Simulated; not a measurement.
# BLYP/def2-SVP (core potential) run of InCl2F (SMILES [F][In]([Cl])[Cl])

What is the electronic atomisation energy of InCl2F at BLYP/def2-SVP (core potential)? 

The calculation is run with an electronic-structure code.

38 further runs of the same task are left out: 7 that didn't finish, 31 set aside as unsound or not needed. Runs told in other sessions of the task aren't counted.

## 1. The molecule

InCl2F has 4 atoms, charge 0, and is taken as a singlet. SMILES: `[F][In]([Cl])[Cl]`. Geometry: relaxed at PBE0-D4/def2-TZVP.

Bond lengths: F1–In2 1.926 Å, In2–Cl3 2.285 Å, In2–Cl4 2.285 Å. Angles: F1–In2–Cl3 117.6°, F1–In2–Cl4 117.6°, Cl3–In2–Cl4 124.8°.

## 2. The energy at BLYP/def2-SVP (core potential)

File run.yaml:

```yaml
crystal:
  periodic: [false, false, false]
  atoms:
    - symbol: F
      position_ang: [0.230900, 0.992100, 1.678900]
    - symbol: In
      position_ang: [0.019100, 0.009200, 0.035600]
    - symbol: Cl
      position_ang: [1.200200, -1.933300, -0.195800]
    - symbol: Cl
      position_ang: [-1.394700, 0.871700, -1.539000]
basis:
  gaussian:
    orbitals: def2-SVP
hamiltonian:
  xc: {name: BLYP}
accuracy: high
output: {orbitals: {seedname: orbitals}}
```

The run is started by

```sh
$ dft run run.yaml --threads 1 --pin off --max-ram 3480MiB --events-out events.jsonl --progress --plain --runs-dir runs
```

The program printed:

```text
Warning: RAYON_NUM_THREADS=1 ignored (pool sized by the plan → 1); use --threads N
Functional definition: BLYP
  name "BLYP"
  parameter beta = 0.0042
  parameter a = 0.04918
  parameter b = 0.132
  parameter c = 0.2533
  parameter d = 0.349
  exchange = b88_x(beta = beta)
  correlation = lyp_c(a = a, b = b, c = c, d = d)
1561 factors; integrals over basis functions are off by at most 3.4e-9 eV
mean field evaluation 1: about -32923.2407 eV, gradient 4.6e1 eV
mean field evaluation 2: about -32840.7119 eV, gradient 2.1e2 eV
mean field evaluation 4: about -32926.6498 eV, gradient 1.8e1 eV
mean field evaluation 8: about -32927.3870 eV, gradient 1.5e-1 eV
mean field evaluation 16: about -32927.3871 eV, gradient 2.8e-6 eV
mean field -32927.38705250 eV, -1210.0591551950 hartree, gradient 8.1e-8 eV, S^2 0.000000; 0 other end points of the search recorded, 0 dependent functions left out
reference -32927.38710405 eV, -1210.0591570891 hartree; 32, 32 occupied and 44, 44 virtual orbitals, 1561 factors
Total energy: -32927.38710405 eV, -1210.0591570891 hartree
```

Wall time 4.2 s (1 thread of Arm Neoverse V2, shared host); peak memory 0.18 GiB.

## 3. The Cl atom

File run.yaml:

```yaml
crystal:
  periodic: [false, false, false]
  atoms:
    - {symbol: Cl, position_ang: [0.000000, 0.000000, 0.000000]}
basis:
  gaussian: {orbitals: def2-SVP}
magnetization: {spin_polarized: true, initial_magnetization: 1}
hamiltonian: {xc: {name: BLYP}}
accuracy: high
```

The run is started by

```sh
$ dft run run.yaml --threads 1 --pin off --max-ram 3480MiB --events-out events.jsonl --progress --plain --runs-dir runs
```

The program printed:

```text
Warning: RAYON_NUM_THREADS=1 ignored (pool sized by the plan → 1); use --threads N
Functional definition: BLYP
  name "BLYP"
  parameter beta = 0.0042
  parameter a = 0.04918
  parameter b = 0.132
  parameter c = 0.2533
  parameter d = 0.349
  exchange = b88_x(beta = beta)
  correlation = lyp_c(a = a, b = b, c = c, d = d)
134 factors; integrals over basis functions are off by at most 2.6e-9 eV
mean field evaluation 1: about -12516.8028 eV, gradient 3.5e0 eV
mean field evaluation 2: about -12516.8588 eV, gradient 1.9e0 eV
mean field evaluation 4: about -12516.8740 eV, gradient 3.3e-1 eV
mean field evaluation 8: about -12516.8741 eV, gradient 1.9e-3 eV
mean field evaluation 16: about -12516.8741 eV, gradient 1.8e-8 eV
mean field evaluation 32: about -12516.8742 eV, gradient 9.2e-2 eV
mean field -12516.87411507 eV, -459.9866394869 hartree, gradient 4.7e-9 eV, S^2 0.751345; 2 other end points of the search recorded, 0 dependent functions left out
reference -12516.87413640 eV, -459.9866402709 hartree; 9, 8 occupied and 9, 10 virtual orbitals, 134 factors
Total energy: -12516.87413640 eV, -459.9866402709 hartree
```

Run time: 0.83 s. Hardware: 1 thread of Arm Neoverse V2, shared host.

## 4. The F atom, same level

File molecule.yaml:

```yaml
crystal:
  periodic: [false, false, false]
  atoms:
    - {symbol: F, position_ang: [0.000000, 0.000000, 0.000000]}
basis:
  gaussian: {orbitals: def2-SVP}
magnetization: {spin_polarized: true, initial_magnetization: 1}
hamiltonian: {xc: {name: BLYP}}
accuracy: high
```

Run the same way, it converges to -99.62841 Eh (log not shown).

## 5. The In atom at the same level

File input.yaml:

```yaml
crystal:
  periodic: [false, false, false]
  atoms:
    - {symbol: In, position_ang: [0.000000, 0.000000, 0.000000]}
basis:
  gaussian:
    orbitals: def2-SVP
magnetization:
  spin_polarized: true
  initial_magnetization: 1
hamiltonian:
  xc: {name: BLYP}
accuracy: high
```

Run the same way, it converges to -190.07504 Eh (log not shown).

## 6. Outcome

At BLYP/def2-SVP (core potential):

```
                     quantity           value
       molecule: total energy  -1210.05916 Eh
        molecule: HOMO energy        -7.73 eV
        molecule: LUMO energy        -3.60 eV
      molecule: HOMO–LUMO gap         4.12 eV
        Cl atom: total energy   -459.98664 Eh
                Cl atom: ⟨S²⟩           0.751
         F atom: total energy    -99.62841 Eh
                 F atom: ⟨S²⟩           0.751
        In atom: total energy   -190.07504 Eh
                In atom: ⟨S²⟩           0.751
electronic atomisation energy       10.406 eV
```

Taking the molecule apart into free atoms costs 10.41 eV (1004 kJ/mol), before zero-point energy and without spin-orbit coupling.
